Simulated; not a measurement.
Consider vertical energies of changing the electron count of CH7FSiSn, SMILES C[SiH2][SnH2][F] (unnamed code's Python interface).

Script `ch7fsisn_ip.py`:
```python
'''Vertical ionisation energy of CH7FSiSn.'''

from dataclasses import dataclass

import dft


@dataclass(frozen=True)
class Options:
    basis_set: str = 'def2-SVPD'
    functional: str = 'r2scan0'


settings = Options()


def total_energy(molecule, charge=0, unpaired=0):
    calc = molecule.calculation().basis(gaussian=settings.basis_set).functional(settings.functional)
    if charge:
        calc = calc.charge(charge)
    if unpaired:
        calc = calc.spin('collinear', total=unpaired)
    return calc.run().report['free_energy_ev']

GEOMETRY = '''
C    -0.83220    1.46400    0.25290
Si   -0.21020   -0.09080    0.93100
Sn    0.94810   -1.33970   -0.90840
F    -0.19240   -1.69980   -2.34100
H    -1.58880    1.27700   -0.59860
H    -1.40660    2.08180    1.04210
H    -0.01740    2.12570   -0.14640
H    -1.27580   -0.88800    1.44150
H     0.74180    0.22480    2.06140
H     2.30440   -0.36430   -1.47700
H     1.59460   -2.84780   -0.23710
'''


def main() -> None:
    geometry = dft.Crystal.molecule()
    for line in GEOMETRY.strip().splitlines():
        symbol, *xyz = line.split()
        geometry = geometry.atom(symbol, [float(v) for v in xyz])

    # total-energy differences at one geometry
    parent = total_energy(geometry, 0, 0)
    cation = total_energy(geometry, 1, 1)
    print(f'E(N)   = {parent:.5f} eV')
    print(f'E(N-1) = {cation:.5f} eV  (1 unpaired)')
    print(f'vertical ionisation energy {cation - parent:.3f} eV')


if __name__ == '__main__':
    main()
```

What does it cost to change the electron count at this fixed geometry?

At this unrelaxed geometry removing an electron costs 9.82 eV.

The run itself:

`python ch7fsisn_ip.py` gives:
```text
E(N)   = -17570.38753 eV
E(N-1) = -17560.56491 eV  (1 unpaired)
vertical ionisation energy 9.823 eV
```

What to keep in mind:
- Total energies depend on the basis set; only differences at equal settings carry meaning.
- The geometry is a force-field or estimated start, not a minimum of this method, and the basis set is short of its limit. All parts are taken at fixed geometry, without zero-point energy. At an unrelaxed start these energies can be a whole eV from those at the minimum, and a small affinity can change sign.
- def2 sets replace the cores of elements past krypton by effective core potentials.
- Finished in 60 s on 1 thread of Arm Neoverse V1, on a shared host, peak memory 0.62 GiB.
